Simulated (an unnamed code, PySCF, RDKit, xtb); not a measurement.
# CH5MgNO: ranking a sample of isomers

Which of a sample of isomers of CH5MgNO is the most stable in the gas at 298.15 K, and what are its properties? The sample is small against all isomers, and the most stable one of this formula need not be in it. One structure proposed beforehand is put among the starts (marked given), to see whether the search confirms or beats it.

Plan: many cheap relaxations first (GFN2-xTB), then density-functional screening, relaxation at PBE0-D4/def2-SVP, vibrations and a final energy. The numbers are computed, not measured.

1 further run of the same task is left out (set aside as unsound or not needed).

**1. Drawing up candidates**

Isomers were drawn by moving bonds and hydrogen atoms under normal valences; this is a sample, not all of them. O–O, O–halogen and N–halogen bonds and N–N–N chains are not drawn. That gives 1 candidate.

```tsv
label	SMILES	spin
c406	C[O][Mg][NH2]	singlet
```

Candidates are built by distance geometry, with a force field where one applies, in up to four conformers (letters a to d). 6 more come from a given structure, shaken or with two atoms exchanged.

**2. First filter: tight binding**

All 8 starts are relaxed the same way. One of them, c458 (given structure with two atoms exchanged), in full:

start.xyz

```xyz
9
c458
C      0.785100     1.293900    -1.079400
Mg    -0.931500    -2.008400     1.580800
N      0.245800    -0.860500     0.410700
O      1.508400     0.249000    -0.691800
H      1.350000     2.009400    -1.739300
H      0.379600     1.904500    -0.197500
H     -0.107800     0.979200    -1.671300
H     -1.790900    -2.228400     0.977100
H     -1.350100    -1.385000     2.393700
```

Launch:

```console
$ xtb start.xyz --gfn 2 --opt
```

Standard output (excerpt; [...] marks lines left out):

```text
* xtb version 6.7.1
[...]
          :  # basis functions                  27          :
[...]
          :  # electrons                        22          :
[...]
          :  Hamiltonian                  GFN2-xTB          :
[...]
          :  net charge                          0          :
          :  unpaired electrons                  0          :
[...]
   *** convergence criteria satisfied after 56 iterations ***
[...]
   *** GEOMETRY OPTIMIZATION CONVERGED AFTER 83 ITERATIONS ***
[...]
   *** convergence criteria satisfied after 3 iterations ***
[...]
         ::                     SUMMARY                     ::
         :::::::::::::::::::::::::::::::::::::::::::::::::::::
         :: total energy             -12.156692323418 Eh    ::
         :: gradient norm              0.000579487561 Eh/a0 ::
         :: HOMO-LUMO gap              2.212864670566 eV    ::
         ::.................................................::
         :: SCC energy               -12.243862956989 Eh    ::
         :: -> isotropic ES            0.073509874289 Eh    ::
         :: -> anisotropic ES          0.002280765636 Eh    ::
         :: -> anisotropic XC          0.012974100617 Eh    ::
         :: -> dispersion             -0.003947738620 Eh    ::
         :: repulsion energy           0.087170633571 Eh    ::
         :: add. restraining           0.000000000000 Eh    ::
         :: total charge              -0.000000000000 e     ::
         :::::::::::::::::::::::::::::::::::::::::::::::::::::
[...]
        11        2.0000           -0.3107726              -8.4566 (HOMO)
        12                         -0.2294513              -6.2437 (LUMO)
[...]
          | TOTAL ENERGY              -12.156692323418 Eh   |
          | GRADIENT NORM               0.000579487561 Eh/α |
          | HOMO-LUMO GAP               2.212864670566 eV   |
           -------------------------------------------------
[...]
```

**3. The minima found**

8 of the 8 relaxations converged; 5 ended on a minimum already found. 3 distinct structures remain:

```tsv
label	start	SMILES after	spin	energy (kcal/mol)
c471	altered	C[O][Mg][NH2]	singlet	0.0
c458	altered	[CH3][O]1[NH][MgH]1 ‡	singlet	27.8
c404	altered	C[O][Mg][NH2]	triplet	51.7
```

‡ marks the bonded skeleton alone, with all bonds drawn single: no Lewis structure was assigned that passes a check against the bond lengths.

GFN2-xTB has no spin polarisation, so it can't rank spin states and is rough for open shells.

**4. Second filter: single points**

A choice of the minima (the low ones first, few conformers of a pattern, up to a cap) and the lowest that fell apart get a single point at r2SCAN-D4/def2-SVP on the tight-binding geometry, and one at HF/STO-3G for comparison. The lowest singlets are also tried as triplets at the same geometry (label ending in t). The first, c471:

input.yaml

```yaml
crystal:
  periodic: [false, false, false]
  atoms:
    - symbol: C
      position_ang: [0.441542, 1.388818, -1.028682]
    - symbol: Mg
      position_ang: [0.738685, -1.317523, 0.298485]
    - symbol: N
      position_ang: [-0.490939, -1.988435, 1.567966]
    - symbol: O
      position_ang: [0.831762, 0.137240, -0.589559]
    - symbol: H
      position_ang: [1.279255, 2.091546, -0.934577]
    - symbol: H
      position_ang: [-0.401324, 1.780807, -0.443720]
    - symbol: H
      position_ang: [0.137182, 1.342150, -2.082208]
    - symbol: H
      position_ang: [-1.425508, -1.993460, 1.171157]
    - symbol: H
      position_ang: [-0.537790, -1.361742, 2.365446]
basis:
  gaussian:
    orbitals: def2-SVP
total_charge: 0
hamiltonian:
  xc: r2scan
  dispersion: d4
scf:
  lower_state_search: "off"
output: {orbitals: {seedname: orbitals}}
```

Launch:

```console
$ dft run input.yaml --threads 2 --pin off --max-ram 5220MiB --events-out events.jsonl --progress --plain --runs-dir runs
```

Standard output (excerpt; [...] marks lines left out):

```text
Warning: RAYON_NUM_THREADS=2 ignored (pool sized by the plan → 2); use --threads N
Functional definition: r2SCAN
  name "r2SCAN"
[...]
942 factors; their error is unknown
[...]
mean field -10091.67491602 eV, -370.8622127806 hartree, gradient 3.9e-6 eV, S^2 0.000000; 0 other end points of the search recorded, 0 dependent functions left out
reference -10091.67492927 eV, -370.8622132678 hartree; 19, 19 occupied and 66, 66 virtual orbitals, 942 factors
Total energy: -10091.70479784 eV, -370.8633109175 hartree
Checks for a lower state left out: stability, starts, cluster_reference, orbital_swaps, neighbouring_geometries, increment
```

Wall time 0.63 s (2 threads of Intel Xeon 6975P-C (Granite Rapids), shared host).

Relative energies in kcal/mol, each column from its lowest structure that stays in one piece:

```tsv
label	SMILES	spin	GFN2-xTB	HF/STO-3G	r2SCAN-D4/def2-SVP
c471	C[O][Mg][NH2]	singlet	0.0	0.0	0.0
c404	C[O][Mg][NH2]	triplet	51.7	117.7	58.6
c458	[CH3][O]1[NH][MgH]1 ‡	singlet	27.8	25.5	61.5
c458t	[CH3][O]1[NH][MgH]1 ‡	triplet	–	–	155.5
```

‡ marks the bonded skeleton alone, with all bonds drawn single: no Lewis structure was assigned that passes a check against the bond lengths.

**5. Third filter: density-functional geometries**

3 candidates are relaxed at PBE0-D4/def2-SVP (chosen among the lowest in one piece, with other spins of them). The first, c471:

input.yaml

```yaml
crystal:
  periodic: [false, false, false]
  atoms:
    - {symbol: C, position_ang: [0.441542, 1.388818, -1.028682]}
    - {symbol: Mg, position_ang: [0.738685, -1.317523, 0.298485]}
    - {symbol: N, position_ang: [-0.490939, -1.988435, 1.567966]}
    - {symbol: O, position_ang: [0.831762, 0.137240, -0.589559]}
    - {symbol: H, position_ang: [1.279255, 2.091546, -0.934577]}
    - {symbol: H, position_ang: [-0.401324, 1.780807, -0.443720]}
    - {symbol: H, position_ang: [0.137182, 1.342150, -2.082208]}
    - {symbol: H, position_ang: [-1.425508, -1.993460, 1.171157]}
    - {symbol: H, position_ang: [-0.537790, -1.361742, 2.365446]}
basis:
  gaussian:
    orbitals: def2-SVP
hamiltonian:
  xc: pbe0
  dispersion: d4
scf:
  lower_state_search: off
relax:
  f_tol: 0.003
```

Launch:

```console
$ dft run input.yaml --threads 2 --pin off --max-ram 5220MiB --events-out events.jsonl --progress --plain --runs-dir runs
```

Standard output:

```text
Warning: RAYON_NUM_THREADS=2 ignored (pool sized by the plan → 2); use --threads N
The last accepted step is kept in runs//last_step.txt (removed where the run ends without a failure and the disk answers)
Functional definition: PBE0
  name "PBE0"
  parameter a = 0.25
  parameter kappa = 0.804
  parameter beta = 0.06672455060314922
  exchange = (1 - a)*pbe_x(kappa = kappa, mu = beta*pi^2/3) + a*exact_x
  correlation = pbe_c(beta = beta)
these checks for a lower state are left out or cut short: stability, starts, cluster_reference, orbital_swaps, neighbouring_geometries, increment
889 factors; integrals over basis functions are off by at most 3.2e-4 eV
mean field evaluation 1: about -10074.6719 eV, gradient 7.6e1 eV
mean field evaluation 2: about -10022.1398 eV, gradient 1.5e2 eV
mean field evaluation 4: about -10086.5624 eV, gradient 9.0e0 eV
mean field evaluation 8: about -10086.8180 eV, gradient 3.3e-1 eV
mean field evaluation 16: about -10086.8183 eV, gradient 2.5e-5 eV
mean field -10086.81834422 eV, -370.6837370589 hartree, gradient 4.2e-6 eV, S^2 0.000000; 0 other end points of the search recorded, 0 dependent functions left out
the calculation of the forces begins
reference -10086.81837618 eV, -370.6837382337 hartree; 19, 19 occupied and 66, 66 virtual orbitals, 889 factors
relax step   1: F+E_penalty+E_count = -10086.91545641 eV  Δ(F+E_penalty+E_count) = +0.000e0 eV  max|allowed force component| = 1.589e0 eV/Å  Δτ_max = 0.0000 Å  (15 SCF iters, accepted)
these checks for a lower state are left out or cut short: stability, starts, cluster_reference, orbital_swaps, neighbouring_geometries, increment
889 factors; integrals over basis functions are off by at most 3.3e-4 eV
mean field -10087.06011689 eV, -370.6926220408 hartree, gradient 5.1e-6 eV, S^2 0.000000; 0 other end points of the search recorded, 0 dependent functions left out
the calculation of the forces begins
reference -10087.06014955 eV, -370.6926232411 hartree; 19, 19 occupied and 66, 66 virtual orbitals, 889 factors
relax step   2: F+E_penalty+E_count = -10087.15486877 eV  Δ(F+E_penalty+E_count) = -2.394e-1 eV  max|allowed force component| = 8.948e-1 eV/Å  Δτ_max = 0.1947 Å  (20 SCF iters, accepted)
these checks for a lower state are left out or cut short: stability, starts, cluster_reference, orbital_swaps, neighbouring_geometries, increment
889 factors; integrals over basis functions are off by at most 3.5e-4 eV
mean field evaluation 32: about -10087.2557 eV, gradient 2.5e-6 eV
mean field -10087.25568582 eV, -370.6998090663 hartree, gradient 4.9e-6 eV, S^2 0.000000; 0 other end points of the search recorded, 0 dependent functions left out
the calculation of the forces begins
reference -10087.25571934 eV, -370.6998102984 hartree; 19, 19 occupied and 66, 66 virtual orbitals, 889 factors
relax step   3: F+E_penalty+E_count = -10087.34829738 eV  Δ(F+E_penalty+E_count) = -1.934e-1 eV  max|allowed force component| = 4.816e-1 eV/Å  Δτ_max = 0.1952 Å  (20 SCF iters, accepted)
[... from here on, the SCF cycles and remarks between the steps are left out ...]
relax step   4: F+E_penalty+E_count = -10087.49247102 eV  Δ(F+E_penalty+E_count) = -1.442e-1 eV  max|allowed force component| = 2.777e-1 eV/Å  Δτ_max = 0.2000 Å  (20 SCF iters, accepted)
relax step   5: F+E_penalty+E_count = -10087.58570271 eV  Δ(F+E_penalty+E_count) = -9.323e-2 eV  max|allowed force component| = 1.794e-1 eV/Å  Δτ_max = 0.2000 Å  (19 SCF iters, accepted)
relax step   6: F+E_penalty+E_count = -10087.65067043 eV  Δ(F+E_penalty+E_count) = -6.497e-2 eV  max|allowed force component| = 1.988e-1 eV/Å  Δτ_max = 0.1999 Å  (20 SCF iters, accepted)
relax step   7: F+E_penalty+E_count = -10087.68455156 eV  Δ(F+E_penalty+E_count) = -3.388e-2 eV  max|allowed force component| = 1.783e-1 eV/Å  Δτ_max = 0.2000 Å  (20 SCF iters, accepted)
relax step   8: F+E_penalty+E_count = -10087.68918912 eV  Δ(F+E_penalty+E_count) = -4.638e-3 eV  max|allowed force component| = 1.520e-1 eV/Å  Δτ_max = 0.1241 Å  (19 SCF iters, accepted)
relax step   9: F+E_penalty+E_count = -10087.69040535 eV  Δ(F+E_penalty+E_count) = -1.216e-3 eV  max|allowed force component| = 2.920e-2 eV/Å  Δτ_max = 0.0314 Å  (20 SCF iters, accepted)
relax step  10: F+E_penalty+E_count = -10087.69045850 eV  Δ(F+E_penalty+E_count) = -5.315e-5 eV  max|allowed force component| = 1.934e-3 eV/Å  Δτ_max = 0.0066 Å  (13 SCF iters, accepted)
relax step  11: F+E_penalty+E_count = -10087.69046115 eV  Δ(F+E_penalty+E_count) = -2.648e-6 eV  max|allowed force component| = 3.846e-3 eV/Å  Δτ_max = 0.0044 Å  (13 SCF iters, accepted)
these checks for a lower state are left out or cut short: stability, starts, cluster_reference, orbital_swaps, neighbouring_geometries, increment
889 factors; integrals over basis functions are off by at most 5.8e-4 eV
mean field -10087.59955436 eV, -370.7124460021 hartree, gradient 2.9e-6 eV, S^2 0.000000; 0 other end points of the search recorded, 0 dependent functions left out
the calculation of the forces begins
reference -10087.59958624 eV, -370.7124471737 hartree; 19, 19 occupied and 66, 66 virtual orbitals, 889 factors
relax step  12: F+E_penalty+E_count = -10087.69046260 eV  Δ(F+E_penalty+E_count) = -1.446e-6 eV  max|allowed force component| = 2.182e-3 eV/Å  Δτ_max = 0.0009 Å  (12 SCF iters, accepted)
Total energy: -10087.69049448 eV, -370.7157879898 hartree
Atom 0 at     0.588000     1.651764    -1.284509 Å, force    -0.001665     0.002182     0.000438 eV/Å
Atom 1 at    -0.170335    -0.726845     0.626457 Å, force     0.000487     0.001333    -0.001277 eV/Å
Atom 2 at    -0.626481    -2.152490     1.773611 Å, force    -0.000449    -0.001133     0.000543 eV/Å
Atom 3 at     0.258901     0.613937    -0.452852 Å, force     0.000212    -0.001304     0.000540 eV/Å
Atom 4 at     1.631230     1.998001    -1.133710 Å, force     0.000177    -0.000669    -0.000429 eV/Å
Atom 5 at    -0.062829     2.537303    -1.131704 Å, force     0.000409    -0.000325    -0.000292 eV/Å
Atom 6 at     0.499575     1.377323    -2.355859 Å, force     0.000683    -0.000302     0.000184 eV/Å
Atom 7 at    -1.235076    -2.935162     1.553219 Å, force     0.000150     0.000264     0.000102 eV/Å
Atom 8 at    -0.310119    -2.284430     2.729655 Å, force    -0.000005    -0.000046     0.000191 eV/Å
Dipole moment:    -0.044634    -0.138935     0.112104 e Å
Checks for a lower state left out: stability, starts, cluster_reference, orbital_swaps, neighbouring_geometries, increment
```

Run time: 14 s. Hardware: 2 threads of Intel Xeon 6975P-C (Granite Rapids), shared host.

Energy change by step (eV): 0.0000, -0.2394, -0.4328, -0.5770, -0.6702, -0.7352, -0.7691, -0.7737, -0.7749, -0.7750, -0.7750, -0.7750.

After the run. Bond lengths: Mg2–N3 1.886 Å, C1–O4 1.370 Å, Mg2–O4 1.774 Å, C1–H5 1.109 Å, C1–H6 1.110 Å, C1–H7 1.109 Å, N3–H8 1.016 Å, N3–H9 1.016 Å. Some angles: N3–Mg2–O4 180.0°, C1–O4–Mg2 179.8°, Mg2–N3–H8 126.5°, Mg2–N3–H9 126.5°, O4–C1–H5 112.3°, O4–C1–H6 112.3°, O4–C1–H7 112.3°, H8–N3–H9 106.9°, H5–C1–H6 106.5°, H5–C1–H7 106.5°.

[end of part 1 of 3]
